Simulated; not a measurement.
# RuC5: from a guess to a relaxed structure, part 2 of 2

Aim: relax a trial structure of RuC5 and see where it ends.

DFT PBE, scalar-relativistic, plane waves, PAW.

### 4 Spin check on a coarse mesh

input.yaml reads:

```yaml
crystal:
  lattice:
    - [4.3808997872, 0.0, 0.0]
    - [0.0, 4.3808997872, 0.0]
    - [0.0, 0.0, 3.8752535764]
  atoms:
    - { symbol: Ru, position: [0.0, 0.0, 0.5], spin: 1.0 }
    - { symbol: C, position: [0.6669471276, 0.6669471276, 0.5] }
    - { symbol: C, position: [0.3330528724, 0.3330528724, 0.5] }
    - { symbol: C, position: [0.3330528724, 0.6669471276, 0.5] }
    - { symbol: C, position: [0.6669471276, 0.3330528724, 0.5] }
    - { symbol: C, position: [0.0, 0.0, 0.0] }
basis:
  ecutwfc: 420
kpoints:
  mp_grid: { grid: [4, 4, 4] }
hamiltonian:
  xc: pbe
scf:
  occupations: { method: gaussian, width: 0.1 }
  lower_state_search: "off"
output:
  forces: true
  stress: true
  eigenvalues: true
  populations: true
magnetization:
  spin_polarized: true
```

Launch:

```sh
> dft run input.yaml --threads 1 --pin off --max-ram 2560MiB --backend cpu --events-out ev --progress --plain --runs-dir out
```

Output, shortened:

```text
[...]
SCF converged after 18 iterations
Magnetization: 0.0000 μB (18.0000 up, 18.0000 down)
Absolute magnetization: 0.0000 μB (∫|ρ↑−ρ↓|, with the PAW one-centre terms)
Spin contamination: 0.0000 ħ² per cell (⟨S²⟩ above its minimum at these occupations)
Per-site moments (μB) at R_I (Å): [(5.937393266985822e-6, 0.7992710501325), (-6.911630863147241e-7, 0.6033873745156052), (-6.911630863080302e-7, 0.6033873745156052), (-6.911630863133487e-7, 0.6033873745156052), (-6.9116308630436e-7, 0.6033873745156052), (1.0778166874625329e-6, 0.7992710501325)]
Free energy (F): -7124.408533 eV
[...]
E sigma→0 (E₀):  -7124.402569 eV
Entropy (-TS):   -0.011928 eV (-1.988 meV/atom)
Fermi energy:    7.151737 eV
[...]
--- Forces (eV/Å), atoms counted from 1 ---
  atom   1  Ru    -0.00000000    -0.00000000     0.00000000
  atom   2  C      0.00342469     0.00342469     0.00000000
  atom   3  C     -0.00342469    -0.00342469     0.00000000
  atom   4  C     -0.00342469     0.00342469     0.00000000
  atom   5  C      0.00342469    -0.00342469     0.00000000
  atom   6  C     -0.00000000     0.00000000     0.00000000
[...]
--- Stress (GPa, compression-positive) ---
        0.017105       0.000000       0.000000
        0.000000       0.017105       0.000000
        0.000000       0.000000       0.015857
  P = ⅓ Tr σ = 0.0167 GPa (0.167 kbar)
--- Band table (eV; the first three rows and the last of 36) ---
[... band rows left out ...]
[...]
--- Löwdin populations: 6 sites ---
  site symbol       q [e]    m [muB]
     0     Ru     15.2633     0.0000
     1      C      4.0546    -0.0000
     2      C      4.0546    -0.0000
     3      C      4.0546    -0.0000
     4      C      4.0546    -0.0000
     5      C      4.2943     0.0000
  spilling = 0.006223 (of n_electrons = 36.000000)
```

It took 4 s on 1 thread of Intel Xeon 6975P-C (Granite Rapids), shared host; peak memory 0.38 GiB.

Site by site:

| atom | Löwdin electrons |
| --- | --- |
| Ru1 | 15.26 |
| C2 | 4.05 |
| C3 | 4.05 |
| C4 | 4.05 |
| C5 | 4.05 |
| C6 | 4.29 |

The Löwdin counts miss 0.22 of the 36 electrons, which the atomic orbitals do not span, so they are no charges.

The same cell is solved with trial moments on Ru. The largest site moment that stays is 0.00 μB and the cell's total 0.00 μB. The workflow keeps spin only above 0.25 μB on a site, so the next run goes without spin.

### 5 Full relaxation

The end of the coarse run is made exact in the group found at a tolerance of 0.06 Å and reduced to its primitive cell.

input.yaml reads:

```yaml
crystal:
  lattice:
    - [4.3808997872, 0.0, 0.0]
    - [0.0, 4.3808997872, 0.0]
    - [0.0, 0.0, 3.8752535764]
  atoms:
    - { symbol: Ru, position: [0.0, 0.0, 0.5] }
    - { symbol: C, position: [0.6669471276, 0.6669471276, 0.5] }
    - { symbol: C, position: [0.3330528724, 0.3330528724, 0.5] }
    - { symbol: C, position: [0.3330528724, 0.6669471276, 0.5] }
    - { symbol: C, position: [0.6669471276, 0.3330528724, 0.5] }
    - { symbol: C, position: [0.0, 0.0, 0.0] }
basis:
  ecutwfc: 420
kpoints:
  mp_grid: { grid: [8, 8, 10] }
hamiltonian:
  xc: pbe
scf:
  occupations: { method: gaussian, width: 0.1 }
output:
  forces: true
  stress: true
  eigenvalues: true
  write_density: true
  write_potential: true
  elf: true
  volumetric_format: npy
relax:
  adjacent_minimum: "off"
  f_tol: 0.01
  max_steps: 80
  cell: { stress_tol: 0.05 }
```

Launch:

```sh
> dft run input.yaml --threads 1 --pin off --max-ram 2560MiB --backend cpu --events-out ev --progress --plain --runs-dir out
```

Output, shortened:

```text
Warning: RAYON_NUM_THREADS=1 ignored (pool sized by the plan → 1); use --threads N
[...]
[... 4 set-up lines as earlier in the session ...]
[...]
Crystal: 6 atoms, lattice volume = 74.375 Å³
Basis set: ecut = 420 eV, 1461 PW (Γ), exchange–correlation on 60×60×54 points (8 copies of the dense FFT grid, shifted against one another)
Bands: 24, of which v1, the nominal top of the filled ones, is band 18 counted from 1 (17 counted from 0)
[... 1 set-up line as earlier in the session ...]
Space group: P4/mmm (ITA 123), of the structure as read, at distance tolerance 4.2e-5 Å
k-points: 90 of 640
[...]
SCF iter   1: F=—  HF=-7124.860753 eV  |F-HF|=—  |Δ(HF+E_count)|=         —  Δρ=4.41e-2  dr2=2.60e0  ethr=1.77e-3  ⟨swp⟩=5.9  Hψ=9571  notcnv=0
[...]
        0.000000       0.000000       0.010591
  P = ⅓ Tr σ = 0.0075 GPa (0.075 kbar)
--- Band table (eV; the first three rows and the last of 90) ---
[... band rows left out ...]
[...]
--- Relaxed structure (3 steps of the walk, 3 accepted, 1 SCFs on fresh bases) ---
  F+E_penalty+E_count = -7124.42074500 eV   max|allowed force component| = 9.583e-4 eV/Å   (the final SCF, on the basis selected at the relaxed cell)
  cell:  # Å, volume = 74.4917 Å³
    - [4.3853902449200515, 0.0, 0.0]
    - [0.0, 4.3853902449200515, 0.0]
    - [0.0, 0.0, 3.873392459861712]
  atoms:
    - { symbol: Ru, position: [-8.249463391465054e-21, -2.577957309832806e-22, 0.49999999999999994] }
    - { symbol: C, position: [0.6668062473350188, 0.6668062473350188, 0.49999999999999994] }
    - { symbol: C, position: [0.33319375266498114, 0.33319375266498114, 0.49999999999999994] }
    - { symbol: C, position: [0.33319375266498114, 0.6668062473350188, 0.49999999999999994] }
    - { symbol: C, position: [0.6668062473350188, 0.33319375266498114, 0.49999999999999994] }
    - { symbol: C, position: [-8.24946339146508e-21, -2.577957309832947e-22, 0.0] }
```

Wall time 18 s (1 thread of Intel Xeon 6975P-C (Granite Rapids), shared host); peak memory 0.46 GiB.

The steps of the relaxation:

```csv
step,energy from step 1 (eV/cell),largest force component (eV/Å),pressure (GPa),volume (Å³)
1,0.0000,0.0196,0.28,74.37
2,-0.0001,0.0008,0.02,74.49
3,0.0000,0.0009,0.00,74.49
4,-0.0003,0.0010,0.01,74.49
```

Step 1 is the start. Step 4 repeats the geometry before it on a plane-wave basis chosen anew for that cell, so its energy need not be comparable with the rows above.

|  | before | after | change |
| --- | --- | --- | --- |
| a (Å) | 4.381 | 4.385 | +0.1 % |
| b (Å) | 4.381 | 4.385 | +0.1 % |
| c (Å) | 3.875 | 3.873 | 0.0 % |
| volume (Å³/atom) | 12.40 | 12.42 | +0.2 % |
| shortest distance (Å) | 1.463 | 1.463 | 0.0 % |
| space group (0.01 Å) | P4/mmm | P4/mmm | same |

The run keeps the 16 symmetry operations of the start, so it could not have lowered the symmetry.

Density in a lattice plane of the grid's cell (edges 4.39 and 4.39 Å, at 0.500 of the third edge), which holds Ru and C.

Ten even steps from ' ' (0.07 e/Å³) to '@' (10.05 e/Å³):
```
@@@@##==::..                          ..::==##@@
##**==::..                              ..::==**
==--::..                                  ..::--
....        ......              ......        ..
          ..............................        
          ..............................        
          ..............................        
          ..............................        
            ..........      ..........          
            ..........      ..........          
            ..........      ..........          
          ..............................        
          ..............................        
          ..............................        
          ..............................        
....        ......              ......        ..
==--::..                                  ..::--
##**==::..                              ..::==**
@@@@##==::..                          ..::==##@@
@@@@%%++--..                          ..--++%%@@
```
Columns run along the first of these edges and rows up along the second, over one cell in 24 and 20 even steps from the bottom left corner. Atoms in the plane (fractional): Ru at (1.00, 1.00), C at (0.67, 0.67), C at (0.33, 0.33), C at (0.33, 0.67), C at (0.67, 0.33).

ELF in the same plane.

Ten even steps from '0' (0.02) to '9' (0.93):
```
356653222110001122235665
766433345432123454333466
764334687765556778643346
543358998777877789985334
323589976679997667998532
224689741269996214798642
123687520159995102578632
012577754457775445777521
001368999864346899986310
001368999863236899986310
001368999864346899986310
012577754457775445777521
123687520159995102578632
224689741269996214798642
323589976679997667998532
543358998777877789985334
764334687765556778643346
766433345432123454333466
356653222110001122235665
136764321100000112346763
```
Columns run along the first of these edges and rows up along the second, over one cell in 24 and 20 even steps from the bottom left corner. Atoms in the plane (fractional): Ru at (1.00, 1.00), C at (0.67, 0.67), C at (0.33, 0.33), C at (0.33, 0.67), C at (0.67, 0.33).

Both are smooth fields of the valence electrons: close to the nuclei they are not physical.

Maxima of ELF outside the ion cores: 0.93 between the atoms, 0.8 Å from C; 0.92 in the shell around C, 0.7 Å from C.

### 6 Changed: n_extra_bands 32, accuracy low, ecutwfc left out

input.yaml reads:

```yaml
crystal:
  lattice:
    - [4.3853902449, 0.0, 0.0]
    - [0.0, 4.3853902449, 0.0]
    - [0.0, 0.0, 3.8733924599]
  atoms:
    - { symbol: Ru, position: [0.0, 0.0, 0.5] }
    - { symbol: C, position: [0.6668062473, 0.6668062473, 0.5] }
    - { symbol: C, position: [0.3331937527, 0.3331937527, 0.5] }
    - { symbol: C, position: [0.3331937527, 0.6668062473, 0.5] }
    - { symbol: C, position: [0.6668062473, 0.3331937527, 0.5] }
    - { symbol: C, position: [0.0, 0.0, 0.0] }
kpoints:
  mp_grid: { grid: [8, 8, 10] }
hamiltonian:
  xc: pbe
scf:
  occupations: { method: gaussian, width: 0.1 }
  n_extra_bands: 32
output:
  forces: true
  eigenvalues: true
  stress: true
accuracy: low
```

Launch:

```sh
> dft run input.yaml --threads 1 --pin off --max-ram 2560MiB --backend cpu --events-out ev --progress --plain --runs-dir out
```

Output, shortened:

```text
Warning: RAYON_NUM_THREADS=1 ignored (pool sized by the plan → 1); use --threads N
scf.n_extra_bands = 32 over 18 filled bands (N_el = 36.0): the run solves 50 bands
[...]
[... 4 set-up lines as earlier in the session ...]
[...]
Crystal: 6 atoms, lattice volume = 74.492 Å³
Basis set: ecut = 420 eV, 1461 PW (Γ), exchange–correlation on 60×60×54 points (8 copies of the dense FFT grid, shifted against one another)
Bands: 50, of which v1, the nominal top of the filled ones, is band 18 counted from 1 (17 counted from 0)
[... 2 set-up lines as earlier in the session ...]
k-points: 90 of 640
[...]
SCF iter  10: F=-7124.420745 eV  HF=-7124.420745 eV  |F-HF|=2.05e-8  |Δ(HF+E_count)|=   6.59e-8  Δρ=5.78e-6  dr2=2.59e-8  ethr=2.78e-10  ⟨swp⟩=11.8  Hψ=29473  notcnv=0
[...]
SCF converged after 10 iterations
Free energy (F): -7124.420745 eV
[...]
E sigma→0 (E₀):  -7124.414385 eV
Entropy (-TS):   -0.012721 eV (-2.120 meV/atom)
Fermi energy:    7.159422 eV
[...]
--- Forces (eV/Å), atoms counted from 1 ---
  atom   1  Ru     0.00000000    -0.00000000     0.00000000
  atom   2  C      0.00092373     0.00092373     0.00000000
  atom   3  C     -0.00092373    -0.00092373    -0.00000000
  atom   4  C     -0.00092373     0.00092373    -0.00000000
  atom   5  C      0.00092373    -0.00092373     0.00000000
  atom   6  C      0.00000000    -0.00000000     0.00000000
[...]
--- Stress (GPa, compression-positive) ---
        0.005439      -0.000000      -0.000000
       -0.000000       0.005439       0.000000
       -0.000000       0.000000       0.010313
  P = ⅓ Tr σ = 0.0071 GPa (0.071 kbar)
--- Band table (eV; the first three rows and the last of 90) ---
[...]
```

Run time: 7.1 s. Hardware: 1 thread of Intel Xeon 6975P-C (Granite Rapids), shared host; peak memory 0.52 GiB.

| run | ending | energy change | pressure (GPa) | gap (eV) | force (eV/Å) | cycles | time |
| --- | --- | --- | --- | --- | --- | --- | --- |
| step 5 | converged | 0 | 0.0 | 0.00 | 0.00 | - | 18 s |
| variant | converged | 0.0 meV/atom | 0.0 | 0.00 | 0.00 | 10 | 7.1 s |

The changed input (band count and accuracy level) leaves the energy the same to the digits printed.

### 7 Summary of results

The summary covers parts 1 to 2. Changes of volume or cell count from the first structure of part 1.

| quantity | value |
| --- | --- |
| symmetry at the end (tolerance 0.05 Å) | space group P4/mmm (No. 123) |
| conventional cell | a = 4.385 Å, b = 4.385 Å, c = 3.873 Å, α = 90.00°, β = 90.00°, γ = 90.00° |
| volume | 12.42 Å³/atom |
| energy over the elements | +1.50 eV/atom |
| gap on the mesh | none (metal) |

In words: The space group P4/mmm (No. 123) is kept, and the volume per atom shrinks by 3.0 % from the first guess. With a positive formation energy it can't be a ground state. No finished test with a distortion of lower symmetry is shown, so the end may be a saddle point. Where forces pass 15 eV/Å atoms stand far too close, the PAW spheres overlap strongly and those numbers are rough. Other magnetic orders were not searched.
